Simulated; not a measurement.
# B2Pt3: one candidate of a structure search, part 2 of 2

The task: take a trial cell of B2Pt3 to zero force and stress.

DFT PBE, scalar-relativistic, plane waves, PAW. Earlier steps stand in the parts before.

**4. Full relaxation**

The end of the coarse run is made exact in the group found at a tolerance of 0.06 Å and reduced to its primitive cell.

The input, input.yaml:

```yaml
crystal:
  lattice:
    - [4.1516743716, 0.0, 0.0]
    - [0.0, 4.1516743716, 0.0]
    - [0.0, 0.0, 4.1516743716]
  atoms:
    - { symbol: B, position: [0.0, 0.0, 0.0] }
    - { symbol: B, position: [0.5, 0.5, 0.5] }
    - { symbol: Pt, position: [0.5, 0.0, 0.0] }
    - { symbol: Pt, position: [0.0, 0.5, 0.0] }
    - { symbol: Pt, position: [0.0, 0.0, 0.5] }
basis:
  ecutwfc: 420
kpoints:
  mp_grid: { grid: [10, 10, 10] }
hamiltonian:
  xc: pbe
scf:
  occupations: { method: gaussian, width: 0.1 }
output:
  forces: true
  stress: true
  eigenvalues: true
  write_density: true
  write_potential: true
  elf: true
  volumetric_format: npy
relax:
  adjacent_minimum: "off"
  f_tol: 0.01
  max_steps: 80
  cell: { stress_tol: 0.05 }
```

The run is started by

```
dft run input.yaml --threads 1 --pin off --max-ram 2560MiB --backend cpu --events-out ev --progress --plain --runs-dir out
```

What it wrote:

```text
Warning: RAYON_NUM_THREADS=1 ignored (pool sized by the plan → 1); use --threads N
Engine: dft, aarch64-unknown-linux-gnu
Pseudopotentials: kind: paw
Pseudopotential: B, paw, valence charge 3, recommended cutoff 420 eV (normal), B.paw
Pseudopotential: Pt, paw, valence charge 18, recommended cutoff 420 eV (normal), Pt.paw
Functional definition: PBE
  parameter kappa = 0.804
  parameter beta = 0.06672455060314922
  exchange = pbe_x(kappa = kappa, mu = beta*pi^2/3)
  correlation = pbe_c(beta = beta)
Crystal: 5 atoms, lattice volume = 71.560 Å³
Basis set: ecut = 420 eV, 1365 PW (Γ), exchange–correlation on 60×60×60 points (8 copies of the dense FFT grid, shifted against one another)
Bands: 36, of which v1, the nominal top of the filled ones, is band 30 counted from 1 (29 counted from 0)
Symmetry: 48 space group operations
Space group: Pm-3m (ITA 221), of the structure as read, at distance tolerance 4.2e-5 Å
k-points: 56 of 1000
Non-local potential: B, projectors of the file, l = 0: 2, l = 1: 2, l = 2: 1
Non-local potential: Pt, projectors of the file, l = 0: 3, l = 1: 2, l = 2: 2, l = 3: 1
PAW form: soft (Blöchl's): semilocal exchange-correlation on the pseudo side does not see the compensation charge
PAW one-centre angular grid: B, 110 points (default); XC on 64 Gauss nodes
PAW one-centre angular grid: Pt, 590 points (default); XC on 64 Gauss nodes
Initial density: superposition of atomic densities (neutral atoms: chi_scale 0, normalization atom), corrected by the library's trained network
Initial wavefunctions: pseudopotential atomic-orbital guess
Functional: x = pbe(κ = 0.804, μ = 0.2195149727645171), c = pbe(β = 0.06672455060314922)
SCF iter   1: F=—  HF=-37876.859433 eV  |F-HF|=—  |Δ(HF+E_count)|=         —  Δρ=3.12e-3  dr2=2.94e-3  ethr=1.77e-3  ⟨swp⟩=5.3  Hψ=7363  notcnv=0  defer=1
preconditioner: auto → Kerker (q_TF=auto, 2.649 Å⁻¹)  [metal: Δε(μ)=0.005 eV  Ē_g=6.773 eV  σ=0.100 eV  W_gap=0.03  n_scr=26 (ndim 8)  ℏωp=26.3 eV  f_vac=0.000  D(μ)=9.82/eV (n_scr^D=146)]
SCF iter   2: F=—  HF=-37876.861802 eV  |F-HF|=—  |Δ(HF+E_count)|=   2.37e-3  Δρ=1.80e-3  dr2=1.17e-3  ethr=4.90e-6  ⟨swp⟩=1.9  Hψ=2854  notcnv=0  defer=2
SCF iter   3: F=—  HF=-37876.862205 eV  |F-HF|=—  |Δ(HF+E_count)|=   4.04e-4  Δρ=2.91e-4  dr2=6.30e-5  ethr=1.95e-6  ⟨swp⟩=2.0  Hψ=2863  notcnv=0  defer=2
SCF iter   4: F=—  HF=-37876.862198 eV  |F-HF|=—  |Δ(HF+E_count)|=   7.82e-6  Δρ=1.08e-4  dr2=6.44e-6  ethr=1.05e-7  ⟨swp⟩=2.0  Hψ=2767  notcnv=0  defer=2
SCF iter   5: F=—  HF=-37876.862199 eV  |F-HF|=—  |Δ(HF+E_count)|=   1.34e-6  Δρ=1.57e-5  dr2=1.25e-7  ethr=1.07e-8  ⟨swp⟩=2.1  Hψ=2876  notcnv=0  defer=2
SCF iter   6: F=-37876.862199 eV  HF=-37876.862199 eV  |F-HF|=1.79e-9  |Δ(HF+E_count)|=   2.33e-8  Δρ=4.51e-6  dr2=1.60e-8  ethr=1.67e-10  ⟨swp⟩=9.2  Hψ=11677  notcnv=0
SCF 1 converged in 6 iterations: F = -37876.862199 eV  dr2 = 1.60e-8
relax step   1: F+E_penalty+E_count = -37876.86219898 eV  Δ(F+E_penalty+E_count) = +0.000e0 eV  max|allowed force component| = 2.990e-29 eV/Å  Δτ_max = 0.0000 Å  P = -0.257 GPa  Ω = 71.560 Å³  (6 SCF iters, dr2 threshold 1.00e-7 eV, accepted)
Crystal: 5 atoms, lattice volume = 71.418 Å³
Initial density: handed on by an earlier stage of this run
Initial wavefunctions: those handed on with the density
iter 1 solved again at ethr=1.85e-7 eV; its pass at ethr=3.10e-3 eV (dr2=1.11e-4 eV) is discarded
SCF iter   1: F=—  HF=-37876.862414 eV  |F-HF|=—  |Δ(HF+E_count)|=         —  Δρ=3.29e-4  dr2=1.21e-4  ethr=1.85e-7  ⟨swp⟩=2.4  Hψ=8327  notcnv=0
preconditioner: auto → Kerker (q_TF=auto, 2.650 Å⁻¹)  [metal: Δε(μ)=0.004 eV  Ē_g=6.792 eV  σ=0.100 eV  W_gap=0.02  n_scr=26 (ndim 8)  ℏωp=26.4 eV  f_vac=0.000  D(μ)=9.87/eV (n_scr^D=146)]
SCF iter   2: F=—  HF=-37876.862379 eV  |F-HF|=—  |Δ(HF+E_count)|=   3.54e-5  Δρ=1.34e-4  dr2=1.89e-5  ethr=1.85e-7  ⟨swp⟩=2.0  Hψ=2280  notcnv=0
SCF iter   3: F=—  HF=-37876.862374 eV  |F-HF|=—  |Δ(HF+E_count)|=   4.73e-6  Δρ=2.83e-5  dr2=4.97e-7  ethr=3.16e-8  ⟨swp⟩=2.0  Hψ=2363  notcnv=0
iter 4 did not close the SCF: its close was put off for the readings that it lacked (scf_convergence_deferred on its scf_iter line)
SCF iter   4: F=-37876.862374 eV  HF=-37876.862374 eV  |F-HF|=6.40e-9  |Δ(HF+E_count)|=   7.06e-8  Δρ=5.49e-6  dr2=1.98e-8  ethr=8.28e-10  ⟨swp⟩=2.4  Hψ=2882  notcnv=0
iter 5 did not close the SCF: its close was put off for the readings that it lacked (scf_convergence_deferred on its scf_iter line)
SCF iter   5: F=-37876.862374 eV  HF=-37876.862374 eV  |F-HF|=1.69e-9  |Δ(HF+E_count)|=  5.53e-10  Δρ=1.46e-6  dr2=2.42e-9  ethr=3.30e-11  ⟨swp⟩=2.1  Hψ=2971  notcnv=0
SCF iter   6: F=-37876.862374 eV  HF=-37876.862374 eV  |F-HF|=7.28e-12  |Δ(HF+E_count)|=  2.04e-10  Δρ=2.77e-7  dr2=3.08e-11  ethr=4.03e-12  ⟨swp⟩=4.3  Hψ=9963  notcnv=0
SCF 2 converged in 6 iterations: F = -37876.862374 eV  dr2 = 3.08e-11
relax step   2: F+E_penalty+E_count = -37876.86237405 eV  Δ(F+E_penalty+E_count) = -1.751e-4 eV  max|allowed force component| = 1.550e-29 eV/Å  Δτ_max = 0.0000 Å  P = +0.086 GPa  Ω = 71.418 Å³  energy of the carried Pulay correction = +9.897e-5 eV  (6 SCF iters, dr2 threshold 1.65e-7 eV, accepted)
Crystal: 5 atoms, lattice volume = 71.453 Å³
iter 1 solved again at ethr=1.15e-8 eV; its pass at ethr=3.10e-3 eV (dr2=6.88e-6 eV) is discarded
SCF iter   1: F=—  HF=-37876.862372 eV  |F-HF|=—  |Δ(HF+E_count)|=         —  Δρ=8.19e-5  dr2=7.53e-6  ethr=1.15e-8  ⟨swp⟩=2.4  Hψ=8396  notcnv=0
preconditioner: auto → Kerker (q_TF=auto, 2.650 Å⁻¹)  [metal: Δε(μ)=0.003 eV  Ē_g=6.790 eV  σ=0.100 eV  W_gap=0.01  n_scr=26 (ndim 8)  ℏωp=26.4 eV  f_vac=0.000  D(μ)=9.88/eV (n_scr^D=146)]
SCF iter   2: F=—  HF=-37876.862359 eV  |F-HF|=—  |Δ(HF+E_count)|=   1.31e-5  Δρ=3.38e-5  dr2=1.21e-6  ethr=1.15e-8  ⟨swp⟩=2.0  Hψ=2295  notcnv=0
SCF iter   3: F=—  HF=-37876.862359 eV  |F-HF|=—  |Δ(HF+E_count)|=   3.01e-7  Δρ=6.96e-6  dr2=3.00e-8  ethr=2.01e-9  ⟨swp⟩=2.0  Hψ=2367  notcnv=0
iter 4 did not close the SCF: its close was put off for the readings that it lacked (scf_convergence_deferred on its scf_iter line)
SCF iter   4: F=-37876.862359 eV  HF=-37876.862359 eV  |F-HF|=3.57e-10  |Δ(HF+E_count)|=   4.35e-9  Δρ=1.35e-6  dr2=1.17e-9  ethr=5.00e-11  ⟨swp⟩=2.4  Hψ=2903  notcnv=0
iter 5 did not close the SCF: its close was put off for the readings that it lacked (scf_convergence_deferred on its scf_iter line)
SCF iter   5: F=-37876.862359 eV  HF=-37876.862359 eV  |F-HF|=9.46e-11  |Δ(HF+E_count)|=  3.64e-11  Δρ=3.51e-7  dr2=1.34e-10  ethr=1.96e-12  ⟨swp⟩=2.1  Hψ=2987  notcnv=0
SCF iter   6: F=-37876.862359 eV  HF=-37876.862359 eV  |F-HF|=0.00e0  |Δ(HF+E_count)|=  7.28e-12  Δρ=6.40e-8  dr2=1.43e-12  ethr=1.00e-12  ⟨swp⟩=4.4  Hψ=8754  notcnv=0
SCF 3 converged in 6 iterations: F = -37876.862359 eV  dr2 = 1.43e-12
relax step   3: F+E_penalty+E_count = -37876.86235877 eV  Δ(F+E_penalty+E_count) = +1.527e-5 eV  max|allowed force component| = 1.183e-29 eV/Å  Δτ_max = 0.0000 Å  P = -0.000 GPa  Ω = 71.453 Å³  energy of the carried Pulay correction = +7.410e-5 eV  (6 SCF iters, accepted)
Initial wavefunctions: pseudopotential atomic-orbital guess (no wavefunctions were taken with the density)
iter 1 solved again at ethr=2.82e-7 eV; its pass at ethr=3.10e-3 eV (dr2=1.69e-4 eV) is discarded
SCF iter   1: F=—  HF=-37876.862301 eV  |F-HF|=—  |Δ(HF+E_count)|=         —  Δρ=4.06e-6  dr2=2.75e-9  ethr=2.82e-7  ⟨swp⟩=3.0  Hψ=11772  notcnv=0
eigensolver tolerance schedule: the retry pair's looser diagonalisation over-reported the residual by 61546.00 of it (diagonalisation noise at an unbounded share of the residual, at the tolerance the schedule requests for it); recorded, not acted on — ethr = c·dr2/N_el stays at c = 1.0e-1
preconditioner: auto → Kerker (q_TF=auto, 2.650 Å⁻¹)  [metal: Δε(μ)=0.003 eV  Ē_g=6.790 eV  σ=0.100 eV  W_gap=0.02  n_scr=26 (ndim 8)  ℏωp=26.4 eV  f_vac=0.000  D(μ)=9.88/eV (n_scr^D=146)]
SCF iter   2: F=—  HF=-37876.862293 eV  |F-HF|=—  |Δ(HF+E_count)|=   8.38e-6  Δρ=1.95e-6  dr2=5.17e-10  ethr=4.59e-12  ⟨swp⟩=3.3  Hψ=4767  notcnv=0
SCF iter   3: F=—  HF=-37876.862293 eV  |F-HF|=—  |Δ(HF+E_count)|=  3.93e-10  Δρ=8.17e-7  dr2=8.68e-11  ethr=1.00e-12  ⟨swp⟩=2.0  Hψ=3707  notcnv=0
iter 4 did not close the SCF: its close was put off for the readings that it lacked (scf_convergence_deferred on its scf_iter line)
SCF iter   4: F=-37876.862293 eV  HF=-37876.862293 eV  |F-HF|=0.00e0  |Δ(HF+E_count)|=  1.02e-10  Δρ=6.28e-8  dr2=2.06e-12  ethr=1.00e-12  ⟨swp⟩=1.0  Hψ=2016  notcnv=0
iter 5 did not close the SCF: its close was put off for the readings that it lacked (scf_convergence_deferred on its scf_iter line)
SCF iter   5: F=-37876.862293 eV  HF=-37876.862293 eV  |F-HF|=7.28e-12  |Δ(HF+E_count)|=  2.18e-11  Δρ=2.22e-8  dr2=6.16e-13  ethr=1.00e-12  ⟨swp⟩=1.0  Hψ=2016  notcnv=0
iter 6 did not close the SCF: its close was put off for the readings that it lacked (scf_convergence_deferred on its scf_iter line)
SCF iter   6: F=-37876.862293 eV  HF=-37876.862293 eV  |F-HF|=2.91e-11  |Δ(HF+E_count)|=  7.28e-12  Δρ=1.21e-8  dr2=1.58e-13  ethr=1.00e-12  ⟨swp⟩=1.0  Hψ=2016  notcnv=0
iter 7 did not close the SCF: its close was put off for the readings that it lacked (scf_convergence_deferred on its scf_iter line)
SCF iter   7: F=-37876.862293 eV  HF=-37876.862293 eV  |F-HF|=1.46e-11  |Δ(HF+E_count)|=  2.91e-11  Δρ=3.47e-9  dr2=1.39e-14  ethr=1.00e-12  ⟨swp⟩=1.0  Hψ=2016  notcnv=0
SCF iter   8: F=-37876.862293 eV  HF=-37876.862293 eV  |F-HF|=1.46e-11  |Δ(HF+E_count)|=  2.18e-11  Δρ=7.58e-10  dr2=7.24e-16  ethr=1.00e-12  ⟨swp⟩=2.8  Hψ=5596  notcnv=0
SCF 4 converged in 8 iterations: F = -37876.862293 eV  dr2 = 7.24e-16
relax step   4: F+E_penalty+E_count = -37876.86229265 eV  Δ(F+E_penalty+E_count) = +6.612e-5 eV  max|allowed force component| = 2.359e-29 eV/Å  Δτ_max = 0.0000 Å  P = -0.001 GPa  Ω = 71.453 Å³  stress off target by 5.47e-4 GPa  SCF on the basis re-selected at this cell (its energy is not comparable with the rows above)  (8 SCF iters)
basis re-selected at this cell: Δ(F+E_penalty+E_count) = +6.612e-5 eV, ΔP = -0.000 GPa vs the last step (what re-selecting the basis moved, of the pressure what is left beyond the Pulay correction that the steps carried, after the strain that the cell walked since its last selection, with what the two solves' SCF thresholds leave and, on support functions, any second-order correction that the steps lacked; it is no measure of the basis error at this ecutwfc). This SCF's stress stands 5.47e-4 GPa from its target on what of the cell is left free (relax.cell.stress_tol is 5.00e-2 GPa) and its largest allowed force component is 2.36e-29 eV/Å (relax.f_tol is 1.00e-2 eV/Å): within both
SCF converged after 8 iterations
Free energy (F): -37876.862293 eV
Harris-Foulkes:  -37876.862293 eV  (|F-HF|=1.46e-11)
Internal energy: -37876.812910 eV  (E = F + TS)
E sigma→0 (E₀):  -37876.837602 eV
Entropy (-TS):   -0.049382 eV (-9.876 meV/atom)
Fermi energy:    16.257211 eV
--- Per-component energies (eV) ---
  E_band       = -711.032091
  E_kinetic    = 1995.648641
  E_local      = -6298.024733  (includes V_loc(G=0)·N_el)
  E_nonlocal   = 628.347659
  E_hartree    = 2406.009935
  E_xc         = -844.374401
  E_vxc        = -977.794785  (∫ρ·V_xc dr)
  E_paw        = -28519.508518  (= ΣΔE_a)
  E_vpaw       = -871.229320  (= ΣTr[D̂ρ^β])
  E_aug_tail   = 0.000580  (compensation charges beyond the density's cutoff)
  E_ewald      = -7244.912073
  E_smearing   = -0.049382  (= −TS)
  E_closure    = -0.000000  (closes the sum)
  Σ components = -37876.862293   (vs F -37876.862293, Δ=0.00e0)
--- Forces (eV/Å), atoms counted from 1 ---
  atom   1  B      0.00000000    -0.00000000    -0.00000000
  atom   2  B     -0.00000000    -0.00000000    -0.00000000
  atom   3  Pt    -0.00000000    -0.00000000     0.00000000
  atom   4  Pt    -0.00000000    -0.00000000    -0.00000000
  atom   5  Pt     0.00000000     0.00000000    -0.00000000
  max |Σ_I F_I| component: 2.50e-29 eV/Å
--- Stress (GPa, compression-positive) ---
       -0.000547      -0.000000       0.000000
       -0.000000      -0.000547      -0.000000
        0.000000      -0.000000      -0.000547
  P = ⅓ Tr σ = -0.0005 GPa (-0.005 kbar)
--- Band table (eV; the first three rows and the last of 56) ---
  k-point 0: bands = ["-82.2678", "-82.2528", "-82.2528", "-36.9353", "-36.9353", "-36.9353", "-36.3052", "-36.3052", "-36.3052", "-36.2941", "-36.2941", "-36.2941", "3.8749", "7.9838", "10.7286", "10.7286", "10.7286", "11.6596", "11.6596", "13.8405", "13.8405", "13.9360", "13.9360", "13.9360", "14.0710", "14.0710", "14.0710", "15.7164", "15.7164", "15.7164", "15.8142", "16.5762", "17.5144", "17.5144", "17.5144", "21.3358"]
  k-point 1: bands = ["-82.2675", "-82.2532", "-82.2528", "-36.9347", "-36.9347", "-36.9341", "-36.3065", "-36.3052", "-36.3052", "-36.2947", "-36.2947", "-36.2942", "3.9621", "8.0531", "10.7481", "10.7586", "10.7586", "11.6010", "11.7437", "12.8884", "13.5167", "13.5167", "13.8441", "14.0365", "14.2451", "14.2451", "14.3005", "15.7165", "15.7335", "15.9266", "15.9266", "16.4438", "17.6446", "17.6446", "18.0118", "21.3213"]
  k-point 2: bands = ["-82.2665", "-82.2541", "-82.2528", "-36.9331", "-36.9331", "-36.9307", "-36.3102", "-36.3054", "-36.3054", "-36.2962", "-36.2962", "-36.2946", "4.2133", "8.2469", "10.8010", "10.8499", "10.8499", "11.2376", "11.9278", "11.9865", "12.9729", "12.9729", "13.8530", "13.9445", "14.0156", "14.2009", "14.2009", "15.4970", "15.7170", "16.4525", "16.4525", "16.4538", "17.9598", "17.9598", "18.8246", "21.2835"]
  k-point 55: bands = ["-82.2578", "-82.2578", "-82.2578", "-37.0840", "-36.8392", "-36.8392", "-36.3791", "-36.3791", "-36.3791", "-36.2350", "-36.2350", "-36.2350", "7.9032", "7.9032", "7.9032", "9.0620", "9.1127", "12.6535", "12.6535", "12.6535", "12.7666", "12.7666", "12.7666", "14.2809", "14.2809", "14.2809", "14.6180", "14.6180", "15.5737", "15.5737", "15.5737", "15.7199", "18.2962", "18.2962", "18.2962", "23.9184"]
--- Relaxed structure (3 steps of the walk, 3 accepted, 1 SCFs on fresh bases) ---
  F+E_penalty+E_count = -37876.86229265 eV   max|allowed force component| = 2.359e-29 eV/Å   (the final SCF, on the basis selected at the relaxed cell)
  cell:  # Å, volume = 71.4534 Å³
    - [4.149613044832856, 1.6049416203226965e-35, 3.209883240645393e-35]
    - [1.6049416203226965e-35, 4.149613044832856, 0.0]
    - [3.209883240645393e-35, 0.0, 4.149613044832856]
  atoms:
    - { symbol: B, position: [-1.389260917525824e-37, -4.68120526639961e-38, -2.1140927009981867e-38] }
    - { symbol: B, position: [0.5, 0.5, 0.5] }
    - { symbol: Pt, position: [0.5, -4.681205266048023e-38, -2.114092700910295e-38] }
    - { symbol: Pt, position: [1.2080529801156733e-38, 0.5, 9.060397292503582e-39] }
    - { symbol: Pt, position: [-1.9932874029778315e-37, -6.946304588954173e-38, 0.5] }
```

Run time: 36 s. Hardware: 1 thread of Arm Neoverse V1, shared host; peak memory 0.4 GiB.

Step by step:

| step | energy from step 1 (eV/cell) | largest force component (eV/Å) | pressure (GPa) | volume (Å³) |
| --- | --- | --- | --- | --- |
| 1 | 0.0000 | 0.0000 | -0.26 | 71.56 |
| 2 | -0.0002 | 0.0000 | 0.09 | 71.42 |
| 3 | -0.0002 | 0.0000 | 0.00 | 71.45 |
| 4 | -0.0001 | 0.0000 | 0.00 | 71.45 |

Step 1 is the start. Step 4 repeats the geometry before it on a plane-wave basis chosen anew for that cell, so its energy need not be comparable with the rows above.

|  | before | after | change |
| --- | --- | --- | --- |
| a (Å) | 4.152 | 4.150 | 0.0 % |
| b (Å) | 4.152 | 4.150 | 0.0 % |
| c (Å) | 4.152 | 4.150 | 0.0 % |
| volume (Å³/atom) | 14.31 | 14.29 | -0.1 % |
| shortest distance (Å) | 2.076 | 2.075 | 0.0 % |
| space group (0.01 Å) | Pm-3m | Pm-3m | same |

Forces and stress were held to the start's 48 operations: a distortion of lower symmetry was not tested.

Density in a lattice plane of the grid's cell (edges 4.15 and 4.15 Å, at 1.000 of the third edge), which holds B and Pt.

Values in e/Å³, 12 rows by 12 columns:
```
 0.64  0.71  0.64  0.77  2.45  6.98  9.26  6.98  2.45  0.77  0.64  0.71
 0.74  0.64  0.48  0.47  0.95  2.65  3.74  2.65  0.95  0.47  0.48  0.64
 0.98  0.77  0.47  0.33  0.36  0.56  0.70  0.56  0.36  0.33  0.47  0.77
 3.58  2.45  0.95  0.36  0.21  0.19  0.19  0.19  0.21  0.36  0.95  2.45
 9.26  6.98  2.65  0.56  0.19  0.12  0.10  0.12  0.19  0.56  2.65  6.98
11.72  9.26  3.74  0.70  0.19  0.10  0.08  0.10  0.19  0.70  3.74  9.26
 9.26  6.98  2.65  0.56  0.19  0.12  0.10  0.12  0.19  0.56  2.65  6.98
 3.58  2.45  0.95  0.36  0.21  0.19  0.19  0.19  0.21  0.36  0.95  2.45
 0.98  0.77  0.47  0.33  0.36  0.56  0.70  0.56  0.36  0.33  0.47  0.77
 0.74  0.64  0.48  0.47  0.95  2.65  3.74  2.65  0.95  0.47  0.48  0.64
 0.64  0.71  0.64  0.77  2.45  6.98  9.26  6.98  2.45  0.77  0.64  0.71
 0.25  0.64  0.74  0.98  3.58  9.26 11.72  9.26  3.58  0.98  0.74  0.64
```
Columns run along the first of these edges and rows up along the second, over one cell in 12 and 12 even steps from the bottom left corner. Atoms in the plane (fractional): B at (1.00, 1.00), Pt at (0.50, 1.00), Pt at (1.00, 0.50).

ELF in the same plane.

Values, 12 rows by 12 columns:
```
0.17 0.39 0.57 0.35 0.46 0.65 0.67 0.65 0.46 0.35 0.57 0.39
0.57 0.57 0.48 0.31 0.33 0.50 0.57 0.50 0.33 0.31 0.48 0.57
0.38 0.35 0.31 0.28 0.25 0.30 0.34 0.30 0.25 0.28 0.31 0.35
0.53 0.46 0.33 0.25 0.22 0.21 0.21 0.21 0.22 0.25 0.33 0.46
0.68 0.65 0.50 0.30 0.21 0.14 0.13 0.14 0.21 0.30 0.50 0.65
0.67 0.67 0.57 0.34 0.21 0.13 0.10 0.13 0.21 0.34 0.57 0.67
0.68 0.65 0.50 0.30 0.21 0.14 0.13 0.14 0.21 0.30 0.50 0.65
0.53 0.46 0.33 0.25 0.22 0.21 0.21 0.21 0.22 0.25 0.33 0.46
0.38 0.35 0.31 0.28 0.25 0.30 0.34 0.30 0.25 0.28 0.31 0.35
0.57 0.57 0.48 0.31 0.33 0.50 0.57 0.50 0.33 0.31 0.48 0.57
0.17 0.39 0.57 0.35 0.46 0.65 0.67 0.65 0.46 0.35 0.57 0.39
0.02 0.17 0.57 0.38 0.53 0.68 0.67 0.68 0.53 0.38 0.57 0.17
```
Columns run along the first of these edges and rows up along the second, over one cell in 12 and 12 even steps from the bottom left corner. Atoms in the plane (fractional): B at (1.00, 1.00), Pt at (0.50, 1.00), Pt at (1.00, 0.50).

Both are smooth fields of the valence electrons: close to the nuclei they are not physical.

The highest ELF values outside the cores: 0.80 in the shell around B, 0.8 Å from B.

**5. Changing settings: chi_scale 0.3**

The input, input.yaml:

```yaml
crystal:
  lattice:
    - [4.1496130448, 0.0, 0.0]
    - [0.0, 4.1496130448, 0.0]
    - [0.0, 0.0, 4.1496130448]
  atoms:
    - { symbol: B, position: [0.0, 0.0, 0.0] }
    - { symbol: B, position: [0.5, 0.5, 0.5] }
    - { symbol: Pt, position: [0.5, 0.0, 0.0] }
    - { symbol: Pt, position: [0.0, 0.5, 0.0] }
    - { symbol: Pt, position: [0.0, 0.0, 0.5] }
basis:
  ecutwfc: 420
kpoints:
  mp_grid: { grid: [10, 10, 10] }
hamiltonian:
  xc: pbe
scf:
  occupations: { method: gaussian, width: 0.1 }
  initial_density: { chi_scale: 0.3 }
output:
  forces: true
  eigenvalues: true
  stress: true
```

The run is started by

```
dft run input.yaml --threads 1 --pin off --max-ram 2560MiB --backend cpu --events-out ev --progress --plain --runs-dir out
```

What it wrote, shortened:

```text
Warning: RAYON_NUM_THREADS=1 ignored (pool sized by the plan → 1); use --threads N
[...]
Pseudopotentials: kind: paw
Pseudopotential: B, paw, valence charge 3, recommended cutoff 420 eV (normal), B.paw
Pseudopotential: Pt, paw, valence charge 18, recommended cutoff 420 eV (normal), Pt.paw
Functional definition: PBE
[...]
Crystal: 5 atoms, lattice volume = 71.453 Å³
Basis set: ecut = 420 eV, 1365 PW (Γ), exchange–correlation on 60×60×60 points (8 copies of the dense FFT grid, shifted against one another)
Bands: 36, of which v1, the nominal top of the filled ones, is band 30 counted from 1 (29 counted from 0)
Symmetry: 48 space group operations
Space group: Pm-3m (ITA 221), of the structure as read, at distance tolerance 4.1e-5 Å
k-points: 56 of 1000
[...]
SCF iter   1: F=—  HF=-37880.557853 eV  |F-HF|=—  |Δ(HF+E_count)|=         —  Δρ=1.25e-1  dr2=1.56e1  ethr=3.10e-3  ⟨swp⟩=5.5  Hψ=6906  notcnv=0
[...]
SCF iter   8: F=-37876.862293 eV  HF=-37876.862293 eV  |F-HF|=4.29e-9  |Δ(HF+E_count)|=   3.30e-9  Δρ=4.00e-6  dr2=1.22e-8  ethr=1.67e-10  ⟨swp⟩=8.1  Hψ=7666  notcnv=0
[...]
SCF converged after 8 iterations
Free energy (F): -37876.862293 eV
[...]
E sigma→0 (E₀):  -37876.837602 eV
Entropy (-TS):   -0.049381 eV (-9.876 meV/atom)
Fermi energy:    16.257227 eV
[...]
--- Forces (eV/Å), atoms counted from 1 ---
  atom   1  B     -0.00000000     0.00000000    -0.00000000
  atom   2  B      0.00000000    -0.00000000    -0.00000000
  atom   3  Pt    -0.00000000    -0.00000000    -0.00000000
  atom   4  Pt     0.00000000    -0.00000000    -0.00000000
  atom   5  Pt     0.00000000    -0.00000000    -0.00000000
[...]
--- Stress (GPa, compression-positive) ---
       -0.000412       0.000000       0.000000
        0.000000      -0.000412       0.000000
        0.000000       0.000000      -0.000412
  P = ⅓ Tr σ = -0.0004 GPa (-0.004 kbar)
--- Band table (eV; the first three rows and the last of 56) ---
[...]
```

Wall time 8.6 s (1 thread of Arm Neoverse V1, shared host); peak memory 0.36 GiB.

```tsv
run	ending	energy change	pressure (GPa)	gap (eV)	force (eV/Å)	cycles	time
step 4	converged	0	0.0	0.00	0.00	-	36 s
variant	converged	0.0 meV/atom	0.0	0.00	0.00	8	8.6 s
```

Same state: the changed start leaves the energy within 0.5 meV/atom.

**6. Outcome**

The summary covers parts 1 to 2. Changes of volume or cell count from the first structure of part 1.

| quantity | value |
| --- | --- |
| symmetry at the end (tolerance 0.05 Å) | space group Pm-3m (No. 221) |
| conventional cell | a = 4.150 Å, b = 4.150 Å, c = 4.150 Å, α = 90.00°, β = 90.00°, γ = 90.00° |
| volume | 14.29 Å³/atom |
| energy over the elements | +0.81 eV/atom |
| gap on the mesh | none (metal) |

In words: The space group Pm-3m (No. 221) is kept, and the volume per atom grows by 1.2 % from the first guess. With a positive formation energy it can't be a ground state. No finished test with a distortion of lower symmetry is shown, so the end may be a saddle point. The runs treat Pt without spin-orbit coupling.
